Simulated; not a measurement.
# BGeH5 (triplet): from a generated start to a stationary point

Computed with an electronic-structure code, Gaussian basis. Level: UKS PBE0/def2-TZVP.

### Step 1. The system as given

7 atoms, charge 0, spin multiplicity 3.

Atoms are counted from 1 here; the program's logs count them from 0.

Bond lengths: Ge1–B2 2.018 Å, Ge1–H3 1.528 Å, Ge1–H4 1.528 Å, Ge1–H5 1.554 Å, B2–H6 1.171 Å, B2–H7 1.171 Å. Angles: B2–Ge1–H3 108.5°, B2–Ge1–H4 108.5°, B2–Ge1–H5 124.3°, H3–Ge1–H4 108.7°, H3–Ge1–H5 103.0°, H4–Ge1–H5 103.0°, Ge1–B2–H6 109.3°, Ge1–B2–H7 109.3°, H6–B2–H7 131.1°.

Geometry (Å):

```
Ge   -0.2789   -0.0099   -0.0255
B     1.7258    0.0732    0.1861
H    -0.8431    1.3997    0.1426
H    -0.8465   -0.9003    1.0785
H    -1.0050   -0.5271   -1.2990
H     2.1446    0.9674   -0.4436
H     2.1417   -1.0078    0.3601
```

The start was built by rule and, where that kept it together, relaxed with GFN2-xTB. Sticks and bond lists go by distance. No spin-orbit coupling is included. 

### Step 2. The run

File in.yaml:

```yaml
crystal:
  periodic: [false, false, false]
  atoms:
    - {symbol: Ge, position_ang: [-0.278942, -0.009946, -0.025464]}
    - {symbol: B, position_ang: [1.725833, 0.073168, 0.186134]}
    - {symbol: H, position_ang: [-0.843063, 1.399709, 0.142609]}
    - {symbol: H, position_ang: [-0.846491, -0.900302, 1.078512]}
    - {symbol: H, position_ang: [-1.004968, -0.527082, -1.299003]}
    - {symbol: H, position_ang: [2.144604, 0.967411, -0.443579]}
    - {symbol: H, position_ang: [2.141660, -1.007752, 0.360139]}
basis:
  gaussian: {orbitals: def2-TZVP}
magnetization: {spin_polarized: true, initial_magnetization: 2}
hamiltonian: {xc: pbe0}
relax: {f_tol: 0.004, max_steps: 80}
```

Launch:

```
$ dft run in.yaml --threads 1 --pin off --events-out ev --progress --plain --max-ram 2176MiB
```

What time and memory should one allow on 1 thread of Intel Xeon Platinum 8488C, shared host?

About 27 s, with a peak of 0.26 GiB.
